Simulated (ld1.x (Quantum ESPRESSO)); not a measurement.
**Be: generating and testing an ultrasoft potential**

Aim: build the potential from the settings below, then test how well it stands in for the atom: other configurations, scattering, ghost states and the plane-wave cutoff that it needs.

The numbers are computed with ld1.x (Quantum ESPRESSO) 7.5 (PBE, scalar-relativistic, spin-unpolarised reference atom).

## Step 1: The design

Typed settings, in words:

```
element                 : beryllium (Be, Z = 4)
type                    : ultrasoft
frozen core             : none
valence charge          : 4
reference configuration : 1s2 2s1.75 2p0 (charge +0.25)
partial waves           : 1s (bound): rcut 0.65, rcutus 0.70 bohr; 2s (bound): rcut 0.65, rcutus 0.70 bohr; 2p (bound, empty): rcut 3.70, rcutus 4.50 bohr; 2p channel at 0.1 Ry: rcut 3.70, rcutus 4.50 bohr; 3d channel at 0.05 Ry: rcut 3.45, rcutus 3.75 bohr; 3d channel at 1.4 Ry: rcut 3.45, rcutus 3.75 bohr
local potential         : all-electron potential smoothed inside 1.15 bohr (lloc = -1)
core correction         : not asked for
augmentation charge     : PSQ, inside the norm-conserving radii
```

An earlier all-electron run gives the scale for the radii.

All-electron outer shells of the reference configuration (PBE, scalar-relativistic, ld1.x):

| shell | level (eV) | outermost node (bohr) | outermost maximum (bohr) |
| --- | --- | --- | --- |
| 1s | -108.80 | – | 0.27 |
| 2s | -7.50 | 0.59 | 1.99 |
| 2p | -3.78 | – | 2.17 |

## Step 2: Generating the potential

File Be.in:

```
 &input
   title='Be', zed=4., rel=1, dft='PBE', iswitch=3,
   config='[He] 2s1.75 2p0 3d-2',
   nld=3, rlderiv=4.90, eminld=-10.0, emaxld=5.0, deld=0.04
 /
 &inputp
   pseudotype=3, tm=.true., lloc=-1, rcloc=1.15,
   nlcc=.false.,
   which_augfun='PSQ', rmatch_augfun_nc=.true.,
   file_pseudopw='Be.UPF', file_wfcaegen='ae.wfc', file_wfcncgen='nc.wfc', file_beta='beta', file_chi='chi', file_wfcusgen='us.wfc'
 /
6
1S  1  0   2.00   0.00  0.65  0.70  0.0
2S  2  0   1.75   0.00  0.65  0.70  0.0
2P  2  1   0.00   0.00  3.70  4.50  0.0
2P  2  1   0.00   0.10  3.70  4.50  0.0
3D  3  2  -2.00   0.05  3.45  3.75  0.0
3D  3  2  -2.00   1.40  3.45  3.75  0.0
 &test
   configts(1)='1s2 2s1.75 2p0'
 /
```

Launch:

```
ld1.x < Be.in > Be.out
```

The output, Be.out (without the banner and most projector matrices):

```text
     Program LD1 v.7.5
     --------------------------- All-electron run ----------------------------

     Be
     scalar relativistic calculation

     atomic number is  4.00
     dft =PBE   lsd =0 sic =0 latt =0  beta=0.20 tr2=1.0E-14
     Exchange-correlation= PBE
                           (   1   4   3   4   0   0   0)
     mesh =1041 r(mesh) = 100.85720 a.u. xmin = -7.00 dx = 0.01250
     1 Ry =  13.60569312 eV, c = 137.03599908

     n l     nl                  e(Ry)          e(Ha)          e(eV)
     1 0     1S 1( 2.00)        -7.9963        -3.9981      -108.7951
     2 0     2S 1( 1.75)        -0.5516        -0.2758        -7.5055
     2 1     2P 1( 0.00)        -0.2775        -0.1388        -3.7758

     final scf error:  8.7E-16 reached in  19 iterations

     Etot =     -29.145614 Ry,     -14.572807 Ha,    -396.546283 eV

     Ekin =      29.021011 Ry,      14.510506 Ha,     394.850975 eV
     Encl =     -66.501382 Ry,     -33.250691 Ha,    -904.797394 eV
     Eh   =      13.669322 Ry,       6.834661 Ha,     185.980596 eV
     Exc  =      -5.334565 Ry,      -2.667283 Ha,     -72.580461 eV

     normalization and overlap integrals

     s(1S/1S) =  1.000000  <r> =   0.4206  <r2> =    0.2414  r(max) =   0.2661
     s(2S/2S) =  1.000000  <r> =   2.5107  <r2> =    7.5225  r(max) =   1.9911
     s(2P/2P) =  1.000000  <r> =   2.9093  <r2> =   10.6125  r(max) =   2.1732

     ------------------------ End of All-electron run ------------------------

     --------------------- Generating US pseudopotential ---------------------

      Generating local potential from pseudized AE potential:
      Matching radius rcloc =   1.1500

      Local pseudo, rcloc= 1.149 Estimated cut-off energy=    17.16 Ry
      Wfc-us  1S rcutus= 0.697  Estimated cut-off energy=   102.52 Ry
      Wfc-us  2S rcutus= 0.697  Estimated cut-off energy=   208.10 Ry
      Wfc-us  2P rcutus= 4.544  Estimated cut-off energy=     3.94 Ry
      Wfc-us  2P rcutus= 4.544  Estimated cut-off energy=     7.74 Ry
      Wfc-us  3D rcutus= 3.720  Estimated cut-off energy=     7.56 Ry
      Wfc-us  3D rcutus= 3.720  Estimated cut-off energy=    12.30 Ry

     Q pseudized with Bessel functions
     Expected ecutrho=     814.6222 due to l1=  0   l2=  2

     ------------------- End of pseudopotential generation -------------------

     [... the all-electron block is printed once more ...]


     Computing logarithmic derivative in   4.92821
     Computing logarithmic derivative in   4.92821
     Computing the partial wave expansion
     R is outside the sphere for l=    0 j= 0.00
     R is outside the sphere for l=    0 j= 0.00
     R is outside the sphere for l=    1 j= 0.00
     R is outside the sphere for l=    1 j= 0.00
     R is outside the sphere for l=    2 j= 0.00
     R is outside the sphere for l=    2 j= 0.00

     ---------------------- Testing the pseudopotential ----------------------

     Be
     scalar relativistic calculation

     atomic number is  4.00   valence charge is  4.00
     dft =PBE   lsd =0 sic =0 latt =0  beta=0.20 tr2=1.0E-14
     mesh =1041 r(mesh) = 100.85720 xmin = -7.00 dx = 0.01250

     n l     nl             e AE (Ry)        e PS (Ry)    De AE-PS (Ry)
     1 0     1S   1( 2.00)       -7.99629       -7.99582       -0.00047
     2 0     2S   1( 1.75)       -0.55165       -0.55162       -0.00003
     2 1     2P   1( 0.00)       -0.27752       -0.27750       -0.00002

     eps = 3.1E-15  iter =  7

     Etot =     -29.145614 Ry,     -14.572807 Ha,    -396.546283 eV
     Etotps =   -28.815456 Ry,     -14.407728 Ha,    -392.054251 eV

     Ekin =      14.383991 Ry,       7.191996 Ha,     195.704169 eV
     Encl =     -53.212705 Ry,     -26.606352 Ha,    -723.995730 eV
     Ehrt =      13.297309 Ry,       6.648654 Ha,     180.919101 eV
     Ecxc =      -5.115822 Ry,      -2.557911 Ha,     -69.604301 eV
     Epseu=       1.831771 Ry,       0.915885 Ha,      24.922509 eV

     ---------------------- End of pseudopotential test ----------------------
```

Wall time 1.5 s (1 thread of Neoverse-V1, shared host). This counts the later configuration tests of the new file too.

Partial waves on a coarse radial grid (AE all-electron, PS pseudo):

```tsv
r (bohr)	1s AE	1s PS
0.225	1.3688	0.9943
0.450	1.1916	1.1527
0.675	0.8065	0.8065
0.900	0.4973	0.4973
1.125	0.2920	0.2920
1.350	0.1676	0.1676
1.575	0.0948	0.0948
1.800	0.0531	0.0531
2.025	0.0294	0.0294
2.250	0.0162	0.0162
2.475	0.0089	0.0089
2.700	0.0048	0.0048
2.925	0.0026	0.0026
3.150	0.0014	0.0014
3.375	0.0008	0.0008
3.600	0.0004	0.0004
3.825	0.0002	0.0002
4.050	0.0001	0.0001
4.275	0.0001	0.0001
4.500	0.0000	0.0000
4.725	0.0000	0.0000
4.950	0.0000	0.0000
5.175	0.0000	0.0000
5.400	0.0000	0.0000
5.625	0.0000	0.0000
5.850	0.0000	0.0000
```

## Step 3: Transferability test

File Be.test.in:

```
 &input
   title='Be', zed=4., rel=1, dft='PBE', iswitch=2,
   config='[He] 2s1.75 2p0 3d-2'
 /
 &test
   file_pseudo='Be.UPF', nconf=8,
   configts(1)='1s2 2s1.75 2p0',
   configts(2)='1s2 2s2 2p0',
   configts(3)='1s2 2s1 2p0',
   configts(4)='1s2 2s0 2p0',
   configts(5)='1s2 2s1 2p1',
   configts(6)='1s1 2s2 2p0',
   configts(7)='1s2 2s0 2p2',
   configts(8)='1s2 2s1.5 2p0'
 /
```

Launch:

```
ld1.x < Be.test.in > Be.test.out
```

Be.test.out, the pseudopotential blocks, each with the warnings that came before it:

```text
     ---------------------- Testing the pseudopotential ----------------------

     Be
     scalar relativistic calculation

     atomic number is  4.00   valence charge is  4.00
     dft =PBE   lsd =0 sic =0 latt =0  beta=0.20 tr2=1.0E-14
     mesh =1041 r(mesh) = 100.85720 xmin = -7.00 dx = 0.01250

     n l     nl             e AE (Ry)        e PS (Ry)    De AE-PS (Ry)
     1 0     1S   1( 2.00)       -7.99629       -7.99582       -0.00047
     2 0     2S   1( 1.75)       -0.55165       -0.55162       -0.00003
     2 1     2P   1( 0.00)       -0.27752       -0.27750       -0.00002

     eps = 3.1E-15  iter =  7

     Etot =     -29.145614 Ry,     -14.572807 Ha,    -396.546283 eV
     Etotps =   -28.815456 Ry,     -14.407728 Ha,    -392.054251 eV

     Ekin =      14.383991 Ry,       7.191996 Ha,     195.704169 eV
     Encl =     -53.212705 Ry,     -26.606352 Ha,    -723.995730 eV
     Ehrt =      13.297309 Ry,       6.648654 Ha,     180.919101 eV
     Ecxc =      -5.115822 Ry,      -2.557911 Ha,     -69.604301 eV
     Epseu=       1.831771 Ry,       0.915885 Ha,      24.922509 eV

     ---------------------- End of pseudopotential test ----------------------

     ---------------------- Testing the pseudopotential ----------------------

     Be
     scalar relativistic calculation

     atomic number is  4.00   valence charge is  4.00
     dft =PBE   lsd =0 sic =0 latt =0  beta=0.20 tr2=1.0E-14
     mesh =1041 r(mesh) = 100.85720 xmin = -7.00 dx = 0.01250

     n l     nl             e AE (Ry)        e PS (Ry)    De AE-PS (Ry)
     1 0     1S   1( 2.00)       -7.80651       -7.80578       -0.00074
     2 0     2S   1( 2.00)       -0.41231       -0.41225       -0.00006
     2 1     2P   1( 0.00)       -0.14836       -0.14632       -0.00203

     eps = 1.3E-16  iter =  9

     Etot =     -29.265949 Ry,     -14.632974 Ha,    -398.183519 eV
     Etotps =   -28.935780 Ry,     -14.467890 Ha,    -393.691345 eV
     dEtot_ae =      -0.120335 Ry
     dEtot_ps =      -0.120324 Ry,   Delta E=      -0.000010 Ry

     Ekin =      14.489985 Ry,       7.244992 Ha,     197.146283 eV
     Encl =     -53.992358 Ry,     -26.996179 Ha,    -734.603454 eV
     Ehrt =      13.969615 Ry,       6.984808 Ha,     190.066299 eV
     Ecxc =      -5.221194 Ry,      -2.610597 Ha,     -71.037964 eV
     Epseu=       1.818172 Ry,       0.909086 Ha,      24.737491 eV

     ---------------------- End of pseudopotential test ----------------------

     ---------------------- Testing the pseudopotential ----------------------

     Be
     scalar relativistic calculation

     atomic number is  4.00   valence charge is  4.00
     dft =PBE   lsd =0 sic =0 latt =0  beta=0.20 tr2=1.0E-14
     mesh =1041 r(mesh) = 100.85720 xmin = -7.00 dx = 0.01250

     n l     nl             e AE (Ry)        e PS (Ry)    De AE-PS (Ry)
     1 0     1S   1( 2.00)       -8.65727       -8.65576       -0.00151
     2 0     2S   1( 1.00)       -1.00697       -1.00696       -0.00001
     2 1     2P   1( 0.00)       -0.71855       -0.68240       -0.03615  !

     eps = 2.0E-15  iter =  9

     Etot =     -28.563987 Ry,     -14.281994 Ha,    -388.632847 eV
     Etotps =   -28.233827 Ry,     -14.116914 Ha,    -384.140790 eV
     dEtot_ae =       0.581627 Ry
     dEtot_ps =       0.581629 Ry,   Delta E=      -0.000002 Ry

     Ekin =      13.833545 Ry,       6.916773 Ha,     188.214974 eV
     Encl =     -50.480128 Ry,     -25.240064 Ha,    -686.817125 eV
     Ehrt =      11.254496 Ry,       5.627248 Ha,     153.125218 eV
     Ecxc =      -4.774506 Ry,      -2.387253 Ha,     -64.960459 eV
     Epseu=       1.932765 Ry,       0.966382 Ha,      26.296602 eV

     ---------------------- End of pseudopotential test ----------------------

     Warning: n=2, l=1 expected 0 nodes, found 1
     ---------------------- Testing the pseudopotential ----------------------

     Be
     scalar relativistic calculation

     atomic number is  4.00   valence charge is  4.00
     dft =PBE   lsd =0 sic =0 latt =0  beta=0.20 tr2=1.0E-14
     mesh =1041 r(mesh) = 100.85720 xmin = -7.00 dx = 0.01250

     n l     nl             e AE (Ry)        e PS (Ry)    De AE-PS (Ry)
     1 0     1S   1( 2.00)       -9.72259       -9.71304       -0.00955  !
     2 0     2S   1( 0.00)       -1.53571       -1.53477       -0.00094
     2 1     2P   1( 0.00)       -1.27415       -1.27415        0.00000

     eps = 7.9E-17  iter =  7

     Etot =     -27.244797 Ry,     -13.622399 Ha,    -370.684352 eV
     Etotps =   -26.914935 Ry,     -13.457467 Ha,    -366.196342 eV
     dEtot_ae =       1.900817 Ry
     dEtot_ps =       1.900521 Ry,   Delta E=       0.000296 Ry

     Ekin =      12.477276 Ry,       6.238638 Ha,     169.761986 eV
     Encl =     -46.021909 Ry,     -23.010954 Ha,    -626.159970 eV
     Ehrt =       8.709505 Ry,       4.354752 Ha,     118.498851 eV
     Ecxc =      -4.340855 Ry,      -2.170427 Ha,     -59.060340 eV
     Epseu=       2.261048 Ry,       1.130524 Ha,      30.763132 eV

     ---------------------- End of pseudopotential test ----------------------

     ---------------------- Testing the pseudopotential ----------------------

     Be
     scalar relativistic calculation

     atomic number is  4.00   valence charge is  4.00
     dft =PBE   lsd =0 sic =0 latt =0  beta=0.20 tr2=1.0E-14
     mesh =1041 r(mesh) = 100.85720 xmin = -7.00 dx = 0.01250

     n l     nl             e AE (Ry)        e PS (Ry)    De AE-PS (Ry)
     1 0     1S   1( 2.00)       -7.91087       -7.87075       -0.04012  !
     2 0     2S   1( 1.00)       -0.45311       -0.44398       -0.00913  !
     2 1     2P   1( 1.00)       -0.18631       -0.17750       -0.00881  !

     eps = 6.6E-15  iter = 11

     Etot =     -29.000445 Ry,     -14.500222 Ha,    -394.571149 eV
     Etotps =   -28.669636 Ry,     -14.334818 Ha,    -390.070268 eV
     dEtot_ae =       0.145170 Ry
     dEtot_ps =       0.145820 Ry,   Delta E=      -0.000650 Ry

     Ekin =      13.762844 Ry,       6.881422 Ha,     187.253026 eV
     Encl =     -53.740141 Ry,     -26.870070 Ha,    -731.171866 eV
     Ehrt =      13.755821 Ry,       6.877911 Ha,     187.157481 eV
     Ecxc =      -5.154881 Ry,      -2.577440 Ha,     -70.135723 eV
     Epseu=       2.706721 Ry,       1.353360 Ha,      36.826812 eV

     ---------------------- End of pseudopotential test ----------------------

     Warning: n=1, l=0 expected 0 nodes, found 1
     ---------------------- Testing the pseudopotential ----------------------

     Be
     scalar relativistic calculation

     atomic number is  4.00   valence charge is  4.00
     dft =PBE   lsd =0 sic =0 latt =0  beta=0.20 tr2=1.0E-14
     mesh =1041 r(mesh) = 100.85720 xmin = -7.00 dx = 0.01250

     n l     nl             e AE (Ry)        e PS (Ry)    De AE-PS (Ry)
     1 0     1S   1( 1.00)      -11.12149      -11.01594       -0.10555  !
     2 0     2S   1( 2.00)       -1.32596       -1.31712       -0.00884  !
     2 1     2P   1( 0.00)       -1.03401       -1.03401        0.00000

     eps = 3.0E-15  iter = 14

     Etot =     -19.837384 Ry,      -9.918692 Ha,    -269.901353 eV
     Etotps =   -19.560511 Ry,      -9.780255 Ha,    -266.134306 eV
     dEtot_ae =       9.308231 Ry
     dEtot_ps =       9.254945 Ry,   Delta E=       0.053285 Ry

     Ekin =      11.074152 Ry,       5.537076 Ha,     150.671508 eV
     Encl =     -34.566523 Ry,     -17.283261 Ha,    -470.301500 eV
     Ehrt =       6.771923 Ry,       3.385962 Ha,      92.136708 eV
     Ecxc =      -3.092872 Ry,      -1.546436 Ha,     -42.080672 eV
     Epseu=       0.252810 Ry,       0.126405 Ha,       3.439651 eV

     ---------------------- End of pseudopotential test ----------------------

     ---------------------- Testing the pseudopotential ----------------------

     Be
     scalar relativistic calculation

     atomic number is  4.00   valence charge is  4.00
     dft =PBE   lsd =0 sic =0 latt =0  beta=0.20 tr2=1.0E-14
     mesh =1041 r(mesh) = 100.85720 xmin = -7.00 dx = 0.01250

     n l     nl             e AE (Ry)        e PS (Ry)    De AE-PS (Ry)
     1 0     1S   1( 2.00)       -8.00017       -7.95684       -0.04333  !
     2 0     2S   1( 0.00)       -0.48384       -0.47631       -0.00753  !
     2 1     2P   1( 2.00)       -0.21601       -0.20913       -0.00687  !

     eps = 1.2E-15  iter = 11

     Etot =     -28.732990 Ry,     -14.366495 Ha,    -390.932239 eV
     Etotps =   -28.402810 Ry,     -14.201405 Ha,    -386.439912 eV
     dEtot_ae =       0.412625 Ry
     dEtot_ps =       0.412646 Ry,   Delta E=      -0.000022 Ry

     Ekin =      12.996280 Ry,       6.498140 Ha,     176.823393 eV
     Encl =     -53.376304 Ry,     -26.688152 Ha,    -726.221614 eV
     Ehrt =      13.500179 Ry,       6.750089 Ha,     183.679287 eV
     Ecxc =      -5.088602 Ry,      -2.544301 Ha,     -69.233952 eV
     Epseu=       3.565638 Ry,       1.782819 Ha,      48.512974 eV

     ---------------------- End of pseudopotential test ----------------------

     ---------------------- Testing the pseudopotential ----------------------

     Be
     scalar relativistic calculation

     atomic number is  4.00   valence charge is  4.00
     dft =PBE   lsd =0 sic =0 latt =0  beta=0.20 tr2=1.0E-14
     mesh =1041 r(mesh) = 100.85720 xmin = -7.00 dx = 0.01250

     n l     nl             e AE (Ry)        e PS (Ry)    De AE-PS (Ry)
     1 0     1S   1( 2.00)       -8.20191       -8.20144       -0.00047
     2 0     2S   1( 1.50)       -0.69809       -0.69809       -0.00000
     2 1     2P   1( 0.00)       -0.41669       -0.41352       -0.00317

     eps = 1.6E-16  iter =  9

     Etot =     -28.989532 Ry,     -14.494766 Ha,    -394.422676 eV
     Etotps =   -28.659376 Ry,     -14.329688 Ha,    -389.930681 eV
     dEtot_ae =       0.156082 Ry
     dEtot_ps =       0.156080 Ry,   Delta E=       0.000003 Ry

     Ekin =      14.240910 Ry,       7.120455 Ha,     193.757457 eV
     Encl =     -52.365234 Ry,     -26.182617 Ha,    -712.465298 eV
     Ehrt =      12.615676 Ry,       6.307838 Ha,     171.645023 eV
     Ecxc =      -5.005148 Ry,      -2.502574 Ha,     -68.098506 eV
     Epseu=       1.854418 Ry,       0.927209 Ha,      25.230644 eV

     ---------------------- End of pseudopotential test ----------------------
```

The tests as a table, with energies relative to 1s2 2s1.75 2p0. A star marks tests that logged a warning.

| valence configuration | charge | ΔE all-electron (eV) | error AE − PS (meV) |
| --- | --- | --- | --- |
| 1s2 2s2 2p0 | 0 | -1.637 | -0.1 |
| 1s2 2s1 2p0 | +1 | 7.913 | 0.0 |
| 1s2 2s0 2p0 * | +2 | 25.862 | +4.0 |
| 1s2 2s1 2p1 | 0 | 1.975 | -8.8 |
| 1s1 2s2 2p0 * | +1 | 126.645 | +725 |
| 1s2 2s0 2p2 | 0 | 5.614 | -0.3 |
| 1s2 2s1.5 2p0 | +0.5 | 2.124 | 0.0 |

## Step 4: Does it scatter like the atom?

Taken from the files of the generation run. The phase is arctan(r·u′/u) with u = r·R, unwrapped, with energies in Ry. A pole is an energy at which the radial function vanishes at the test radius. The pseudo phase is shifted by a multiple of π to meet the all-electron one at the reference energy. Levels narrower than the energy grid can be missing from the poles. Where the grid stepped over a known ghost or core level, its pole and its step of π were put in at the level's energy. Left out: p, d, where the overlap operator is not positive , so their phases aren't trusted. The last column is the largest difference on the grid between −1 and +1 Ry.

```tsv
channel	radius (bohr)	reference (Ry)	poles AE	poles PS	window around the reference with phases within 0.05 rad (Ry)	largest difference near zero (rad)
s	4.93	-0.55	-0.49, 1.04, 3.46	-1.27, -0.49, 1.04, 3.48	-1.3 to 4.8	0.002
```

Phases (rad) along the scan:

```tsv
E (Ry)	s AE	s PS
-10.00	1.506	4.647
-9.52	1.504	4.646
-9.04	1.502	4.644
-8.56	1.500	4.642
-8.08	1.498	4.640
-7.60	1.496	4.638
-7.12	1.493	4.635
-6.64	1.490	4.632
-6.16	1.487	4.629
-5.68	1.484	4.625
-5.20	1.479	4.621
-4.72	1.475	4.616
-4.24	1.469	4.611
-3.76	1.462	4.604
-3.28	1.454	4.595
-2.80	1.443	4.585
-2.32	1.429	4.570
-1.84	1.408	4.549
-1.36	1.372	4.514
-0.88	1.280	1.281
-0.40	-1.736	-1.736
0.08	-2.306	-2.305
0.56	-4.459	-4.459
1.04	-4.712	-4.712
1.52	-4.848	-4.847
2.00	-5.362	-5.346
2.48	-7.598	-7.593
2.96	-7.783	-7.781
3.44	-7.851	-7.850
3.92	-7.906	-7.904
4.40	-7.990	-7.984
4.88	-8.426	-8.350
```

## Step 5: Cutoff and ghost test in a Bessel basis

This step uses the generator's waves and projectors in a separate script. Basis: spherical Bessel functions vanishing at 20 bohr, q² up to the cutoff; potential fixed at the reference.

No cutoffs are read. The overlap operator is not positive in p, d (lowest eigenvalue -122.670), so the test is not defined there. Ghost test: ghost state, bound below the all-electron valence or empty levels of the same l: s at -17.3 eV (p, d not tested).

## Step 6: Results

| quantity | value |
| --- | --- |
| cutoffs | not determined |
| bound ghosts | s at -17.29 eV |
| largest test error (AE − PS) | +725 meV, for 1s1 2s2 2p0 (one of 2 tests with a warning) |
| largest phase difference near zero energy, channels read | 0.002 rad |
| lowest eigenvalue of the overlap (Bessel basis) | -122.670 (p) |
| density cutoff estimated by the generator | 815 Ry |

**Reading.** A bound ghost (s) makes it unfit for use: electrons can fall into a state that the atom doesn't have. The overlap operator is not positive definite in p, d, so a plane-wave run would break down once the basis is large enough. By total energies transferability is poor: the largest error is 725 meV on 126.6 eV, for 1s1 2s2 2p0. That test lies far up in energy; among those under 40 eV, nearer to bonding, the largest error is 8.8 meV. No cutoffs are read. Near zero energy the phases of the channels with partial waves that could be evaluated agree within 0.002 rad. The pseudo curves have a pole with no partner nearby in the atom's: s at -1.27 Ry.
